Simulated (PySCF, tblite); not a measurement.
# C6H18BN3: changes of charge, part 3 of 3

tblite 0.8.0 and PySCF 2.14.0. Atoms count from 0. The steps go on from the part before.

### Step 10. Single point (C₆H₁₈BN₃): wB97X-D3(BJ)/ma-def2-SVP

Geometry: PBE0-D3(BJ)/def2-SVP, that of another charge or spin state.

The job: settings as JSON, then the geometry in Å.

```
{"job": {"kind": "sp", "xc": "wB97X", "basis": "ma-def2-SVP", "d3": "d3bj", "grid": 2}, "charge": 0, "multiplicity": 1}
C      2.575514     0.180716     0.322463
N      1.418637    -0.489981    -0.221321
C      1.728524    -1.674932    -0.985413
B      0.083030    -0.025585    -0.016450
N     -0.166873     1.320610     0.462438
C      0.394329     2.492783    -0.167016
C     -1.252291     1.583558     1.372813
N     -1.051548    -0.888642    -0.278348
C     -1.174646    -2.215603     0.278729
C     -2.270297    -0.351764    -0.829010
H      3.249484     0.518888    -0.482604
H      3.146443    -0.527899     0.947282
H      2.280206     1.027138     0.950043
H      0.825754    -2.100431    -1.434186
H      2.425935    -1.410322    -1.799025
H      2.233979    -2.427908    -0.357398
H      1.219940     2.226538    -0.838373
H     -0.368525     3.024672    -0.765023
H      0.760076     3.204411     0.593339
H     -0.942473     2.345782     2.106766
H     -2.150077     1.977168     0.858300
H     -1.535663     0.670312     1.911990
H     -1.528482    -2.927715    -0.486896
H     -1.914252    -2.232158     1.100282
H     -0.217609    -2.567692     0.682851
H     -2.700217    -1.071219    -1.545390
H     -3.039559    -0.168855    -0.054117
H     -2.076613     0.592863    -1.353703
```

Output:

```text
coarse grid: 21952 points
cycle   1  E = -428.5040256248  dE =  1.422e+00  |g| = 3.909e-01  |ddm| = 5.956e+00
cycle   2  E = -428.5325616066  dE = -2.854e-02  |g| = 2.763e-01  |ddm| = 1.018e+00
cycle   3  E = -428.5480497311  dE = -1.549e-02  |g| = 5.887e-02  |ddm| = 5.013e-01
cycle   4  E = -428.5489608771  dE = -9.111e-04  |g| = 8.313e-03  |ddm| = 1.268e-01
cycle   5  E = -428.5489787474  dE = -1.787e-05  |g| = 3.146e-03  |ddm| = 2.083e-02
cycle   6  E = -428.5489815957  dE = -2.848e-06  |g| = 8.997e-04  |ddm| = 9.162e-03
final grid: 208128 points
cycle   7  E = -428.5830687295  dE = -3.238e-05  |g| = 3.070e-03  |ddm| = 6.939e-02
cycle   8  E = -428.5830704055  dE = -1.676e-06  |g| = 2.107e-03  |ddm| = 1.423e-02
cycle   9  E = -428.5830714491  dE = -1.044e-06  |g| = 3.217e-04  |ddm| = 3.437e-03
cycle  10  E = -428.5830714732  dE = -2.412e-08  |g| = 1.924e-04  |ddm| = 1.664e-03
cycle  11  E = -428.5830714818  dE = -8.646e-09  |g| = 2.615e-05  |ddm| = 5.887e-04
converged SCF energy = -428.5830714818
```

Run time: 52 s. Hardware: 1 thread of Intel Xeon Platinum 8488C, shared host; peak memory 1.4 GiB.

### Step 11. Single point (C6H18BN3+ (doublet), CN(C)B(N(C)C)[N+](C)C): wB97X-D3(BJ)/ma-def2-SVP

Geometry: PBE0-D3(BJ)/def2-SVP.

The job, as its differences from that of step 10:

```diff
@@ -1,2 +1,2 @@
-{"job": {"kind": "sp", "xc": "wB97X", "basis": "ma-def2-SVP", "d3": "d3bj", "grid": 2}, "charge": 0, "multiplicity": 1}
+{"job": {"kind": "sp", "xc": "wB97X", "basis": "ma-def2-SVP", "d3": "d3bj", "grid": 2}, "charge": 1, "multiplicity": 2}
 C      2.575514     0.180716     0.322463
```

Output:

```text
final grid: 208128 points
cycle   1  E = -428.2761221008  dE = -1.464e-02  |g| = 2.407e-01  |ddm| = 1.059e+00
cycle   2  E = -428.2801742025  dE = -4.052e-03  |g| = 2.312e-01  |ddm| = 6.668e-01
cycle   3  E = -428.3034818975  dE = -2.331e-02  |g| = 1.524e-02  |ddm| = 3.129e-01
cycle   4  E = -428.3037144466  dE = -2.325e-04  |g| = 1.041e-02  |ddm| = 3.786e-02
cycle   5  E = -428.3038522631  dE = -1.378e-04  |g| = 4.757e-03  |ddm| = 3.109e-02
cycle   6  E = -428.3038964998  dE = -4.424e-05  |g| = 2.247e-03  |ddm| = 1.832e-02
cycle   7  E = -428.3039100288  dE = -1.353e-05  |g| = 1.291e-03  |ddm| = 1.102e-02
cycle   8  E = -428.3039148327  dE = -4.804e-06  |g| = 1.083e-03  |ddm| = 5.390e-03
cycle   9  E = -428.3039199091  dE = -5.076e-06  |g| = 6.891e-04  |ddm| = 7.562e-03
cycle  10  E = -428.3039226531  dE = -2.744e-06  |g| = 3.857e-04  |ddm| = 6.985e-03
cycle  11  E = -428.3039235106  dE = -8.575e-07  |g| = 1.302e-04  |ddm| = 5.121e-03
cycle  12  E = -428.3039235762  dE = -6.555e-08  |g| = 1.077e-04  |ddm| = 9.702e-04
cycle  13  E = -428.3039236050  dE = -2.884e-08  |g| = 7.828e-05  |ddm| = 7.867e-04
cycle  14  E = -428.3039236229  dE = -1.789e-08  |g| = 7.354e-05  |ddm| = 3.661e-04
cycle  15  E = -428.3039236498  dE = -2.694e-08  |g| = 6.835e-05  |ddm| = 6.087e-04
cycle  16  E = -428.3039237156  dE = -6.580e-08  |g| = 5.055e-05  |ddm| = 1.678e-03
cycle  17  E = -428.3039237929  dE = -7.727e-08  |g| = 2.556e-05  |ddm| = 3.387e-03
cycle  18  E = -428.3039238043  dE = -1.134e-08  |g| = 1.067e-05  |ddm| = 1.222e-03
cycle  19  E = -428.3039238061  dE = -1.838e-09  |g| = 4.888e-06  |ddm| = 8.039e-04
converged SCF energy = -428.3039238061
```

Wall time 2.9 min (1 thread of Intel Xeon Platinum 8488C, shared host); peak memory 1.6 GiB.

### Step 12. Single point (C₆H₁₈BN₃): wB97X-D3(BJ)/ma-def2-SVP in acetonitrile

Geometry: PBE0-D3(BJ)/def2-SVP.

The job: settings as JSON, then the geometry in Å.

```
{"job": {"kind": "sp", "xc": "wB97X", "basis": "ma-def2-SVP", "d3": "d3bj", "grid": 2, "solvent": "acetonitrile"}, "charge": 0, "multiplicity": 1}
C      2.490857     0.153114     0.409594
N      1.347644    -0.461793    -0.205874
C      1.669712    -1.581184    -1.046897
B     -0.000607     0.001536     0.001485
N     -0.257266     1.404660     0.204425
C      0.513172     2.441221    -0.424996
C     -1.310961     1.894165     1.049842
N     -1.092675    -0.938099     0.004328
C     -0.968945    -2.283307     0.493581
C     -2.406454    -0.611351    -0.477208
H      3.188534     0.599238    -0.327750
H      3.074748    -0.584357     0.994639
H      2.171826     0.945731     1.098962
H      0.766421    -1.952170    -1.548544
H      2.395541    -1.294751    -1.833085
H      2.122473    -2.424301    -0.486859
H      1.243651     2.004490    -1.118496
H     -0.136059     3.122924    -1.008923
H      1.064026     3.070975     0.302537
H     -0.914973     2.579882     1.824464
H     -2.085073     2.458093     0.491028
H     -1.804164     1.060179     1.566071
H     -1.127395    -3.045307    -0.296143
H     -1.712429    -2.489209     1.288549
H      0.028570    -2.441591     0.923851
H     -2.731077    -1.320296    -1.263953
H     -3.177821    -0.643470     0.318730
H     -2.411700     0.395327    -0.915165
```

Output:

```text
final grid: 208128 points
cycle   1  E = -428.5908875050  dE = -9.984e-05  |g| = 6.908e-03  |ddm| = 1.286e-01
cycle   2  E = -428.5908985608  dE = -1.106e-05  |g| = 4.428e-03  |ddm| = 3.500e-02
cycle   3  E = -428.5909035404  dE = -4.980e-06  |g| = 9.464e-04  |ddm| = 8.959e-03
cycle   4  E = -428.5909039144  dE = -3.740e-07  |g| = 4.070e-04  |ddm| = 5.084e-03
cycle   5  E = -428.5909039882  dE = -7.385e-08  |g| = 3.976e-05  |ddm| = 2.899e-03
cycle   6  E = -428.5909039899  dE = -1.653e-09  |g| = 1.528e-05  |ddm| = 5.091e-04
converged SCF energy = -428.5909039899
```

Run time: 49 s. Hardware: 1 thread of Intel Xeon Platinum 8488C, shared host; peak memory 1.7 GiB.

### Step 13. Single point (C6H18BN3+ (doublet), CN(C)B(N(C)C)[N+](C)C): wB97X-D3(BJ)/ma-def2-SVP in acetonitrile

Geometry: PBE0-D3(BJ)/def2-SVP.

The job: settings as JSON, then the geometry in Å.

```
{"job": {"kind": "sp", "xc": "wB97X", "basis": "ma-def2-SVP", "d3": "d3bj", "grid": 2, "solvent": "acetonitrile"}, "charge": 1, "multiplicity": 2}
C      2.575514     0.180716     0.322463
N      1.418637    -0.489981    -0.221321
C      1.728524    -1.674932    -0.985413
B      0.083030    -0.025585    -0.016450
N     -0.166873     1.320610     0.462438
C      0.394329     2.492783    -0.167016
C     -1.252291     1.583558     1.372813
N     -1.051548    -0.888642    -0.278348
C     -1.174646    -2.215603     0.278729
C     -2.270297    -0.351764    -0.829010
H      3.249484     0.518888    -0.482604
H      3.146443    -0.527899     0.947282
H      2.280206     1.027138     0.950043
H      0.825754    -2.100431    -1.434186
H      2.425935    -1.410322    -1.799025
H      2.233979    -2.427908    -0.357398
H      1.219940     2.226538    -0.838373
H     -0.368525     3.024672    -0.765023
H      0.760076     3.204411     0.593339
H     -0.942473     2.345782     2.106766
H     -2.150077     1.977168     0.858300
H     -1.535663     0.670312     1.911990
H     -1.528482    -2.927715    -0.486896
H     -1.914252    -2.232158     1.100282
H     -0.217609    -2.567692     0.682851
H     -2.700217    -1.071219    -1.545390
H     -3.039559    -0.168855    -0.054117
H     -2.076613     0.592863    -1.353703
```

Output:

```text
final grid: 208128 points
cycle   1  E = -428.3770899236  dE = -4.895e-04  |g| = 9.321e-03  |ddm| = 2.099e-01
cycle   2  E = -428.3771438961  dE = -5.397e-05  |g| = 6.541e-03  |ddm| = 5.692e-02
cycle   3  E = -428.3771730091  dE = -2.911e-05  |g| = 2.489e-03  |ddm| = 1.278e-02
cycle   4  E = -428.3771864945  dE = -1.349e-05  |g| = 1.466e-03  |ddm| = 9.643e-03
cycle   5  E = -428.3772006410  dE = -1.415e-05  |g| = 1.677e-03  |ddm| = 9.089e-03
cycle   6  E = -428.3772102869  dE = -9.646e-06  |g| = 1.273e-03  |ddm| = 6.541e-03
cycle   7  E = -428.3772355327  dE = -2.525e-05  |g| = 5.308e-04  |ddm| = 2.771e-02
cycle   8  E = -428.3772386135  dE = -3.081e-06  |g| = 1.874e-04  |ddm| = 1.098e-02
cycle   9  E = -428.3772389279  dE = -3.144e-07  |g| = 2.165e-04  |ddm| = 2.017e-03
cycle  10  E = -428.3772389655  dE = -3.760e-08  |g| = 1.878e-04  |ddm| = 2.364e-04
cycle  11  E = -428.3772392552  dE = -2.897e-07  |g| = 2.256e-04  |ddm| = 1.633e-03
...
cycle  44  E = -428.3771896093  dE =  1.307e-05  |g| = 2.515e-03  |ddm| = 9.609e-02
cycle  45  E = -428.3771941149  dE = -4.506e-06  |g| = 1.688e-03  |ddm| = 2.529e-02
cycle  46  E = -428.3771924057  dE =  1.709e-06  |g| = 1.685e-03  |ddm| = 3.973e-02
cycle  47  E = -428.3771962507  dE = -3.845e-06  |g| = 1.387e-04  |ddm| = 3.376e-02
cycle  48  E = -428.3771927497  dE =  3.501e-06  |g| = 1.430e-03  |ddm| = 7.425e-02
cycle  49  E = -428.3771946244  dE = -1.875e-06  |g| = 6.357e-04  |ddm| = 4.728e-02
cycle  50  E = -428.3771943972  dE =  2.273e-07  |g| = 4.467e-04  |ddm| = 1.839e-02
cycle  51  E = -428.3771944480  dE = -5.078e-08  |g| = 2.360e-04  |ddm| = 9.086e-03
cycle  52  E = -428.3771944813  dE = -3.331e-08  |g| = 1.966e-05  |ddm| = 7.575e-03
cycle  53  E = -428.3771944809  dE =  3.477e-10  |g| = 1.068e-05  |ddm| = 1.592e-03
converged SCF energy = -428.3771944809
```

Run time: 6.6 min. Hardware: 1 thread of Intel Xeon Platinum 8488C, shared host; peak memory 1.8 GiB.

### Step 14. Changes of charge: wB97X-D3(BJ)/ma-def2-SVP

This step combines the energies above: geometries from PBE0-D3(BJ)/def2-SVP, zero-point and thermal terms from GFN2-xTB.

The job: settings as JSON, then the geometry in Å.

```
{"job": {"kind": "rx", "dirs": [1], "geom": {"xc": "PBE0", "basis": "def2-SVP", "d3": "d3bj", "grid": 1}, "level": {"xc": "wB97X", "basis": "ma-def2-SVP", "d3": "d3bj", "solvents": ["acetonitrile"]}}, "charge": 0, "multiplicity": 1}
C      2.490857     0.153114     0.409594
N      1.347644    -0.461793    -0.205874
C      1.669712    -1.581184    -1.046897
B     -0.000607     0.001536     0.001485
N     -0.257266     1.404660     0.204425
C      0.513172     2.441221    -0.424996
C     -1.310961     1.894165     1.049842
N     -1.092675    -0.938099     0.004328
C     -0.968945    -2.283307     0.493581
C     -2.406454    -0.611351    -0.477208
H      3.188534     0.599238    -0.327750
H      3.074748    -0.584357     0.994639
H      2.171826     0.945731     1.098962
H      0.766421    -1.952170    -1.548544
H      2.395541    -1.294751    -1.833085
H      2.122473    -2.424301    -0.486859
H      1.243651     2.004490    -1.118496
H     -0.136059     3.122924    -1.008923
H      1.064026     3.070975     0.302537
H     -0.914973     2.579882     1.824464
H     -2.085073     2.458093     0.491028
H     -1.804164     1.060179     1.566071
H     -1.127395    -3.045307    -0.296143
H     -1.712429    -2.489209     1.288549
H      0.028570    -2.441591     0.923851
H     -2.731077    -1.320296    -1.263953
H     -3.177821    -0.643470     0.318730
H     -2.411700     0.395327    -0.915165
```

Output (the driver's rows laid out field by field):

```text
ionisation and electron attachment, wB97X-D3(BJ)/ma-def2-SVP // PBE0-D3(BJ)/def2-SVP

row 1
  change                  oxidation
  charge                  1
  multiplicity            2
  vertical_ev             7.8693
  vertical_s2             0.765
  formula                 C6H18BN3
  smiles                  CN(C)B(N(C)C)[N+](C)C
  kept                    yes
  pieces                  1
  point_group             C2
  adiabatic_electronic_ev 7.7596
  adiabatic_ev            7.7493
  free_energy_ev          7.7002
  s2                      0.773
  bonds_moved             1 3 1.441 1.429; 3 4 1.441 1.451; 3 7 1.441 1.449; 7 8 1.437 1.444
  spin_on                 1 N 0.456; 4 N 0.299; 7 N 0.274; 3 B -0.145
  charge_moved            1 N 0.218; 4 N 0.116; 7 N 0.106
  vertical_back_ev        7.596
  relaxation_parent_ev    0.1636
  relaxation_ion_ev       0.1097
  reorganisation_ev       0.2733
  solution                solvent acetonitrile, absolute_potential_v 5.756, solvation_parent_kj -4.78, solvation_ion_kj -192.37
```

It took 23 min on 1 thread of Intel Xeon Platinum 8488C, shared host; peak memory 1.8 GiB.

Energy taken up on oxidation, or given off on reduction (eV; adiabatic with zero-point energy):

```
                    change                product  vertical  adiabatic  free energy  reorganisation  ⟨S²⟩
oxidation (multiplicity 2)  CN(C)B(N(C)C)[N+](C)C      7.87       7.75         7.70            0.27  0.77
```

A SMILES label fixes atoms and charge, not where charge and spin end up.

On oxidation to multiplicity 2 charge changes most on N1 (+0.22 e), N4 (+0.12 e), N7 (+0.11 e); the spin sits on N1 (0.46), N4 (0.30), N7 (0.27); the bond N1–B3 goes from 1.441 to 1.429 Å; the absolute potential is 5.76 V in acetonitrile.

### Step 15. Results

What follows sums up all 3 parts.

| quantity | value |
| --- | --- |
| strongest single infrared mode (GFN2-xTB) | 1378 cm⁻¹, 340 km/mol |
| zero-point energy (GFN2-xTB) | 154.8 kcal/mol |
| point group | D3 |
| rotational constants (main isotopes) | 1.31, 1.31, 0.76 GHz |
| ionisation energy (wB97X-D3(BJ)/ma-def2-SVP) | vertical 7.87 eV, adiabatic 7.75 eV |

All 78 modes are real, so the xTB geometry is a minimum. Unscaled tight-binding wavenumbers are off by several per cent, some by more. Its intensities can rank the bands wrongly. Relaxing lowered the energy by 0.066 eV in 3 steps; the close pair that moved most is C9–H27, from 1.085 to 1.098 Å (PBE0/def2-SVP). At wB97X-D3(BJ)/ma-def2-SVP, relaxation with the zero-point term after oxidation moves the energy taken up from 7.87 eV (vertical) to 7.75 eV (adiabatic, with zero-point energy).
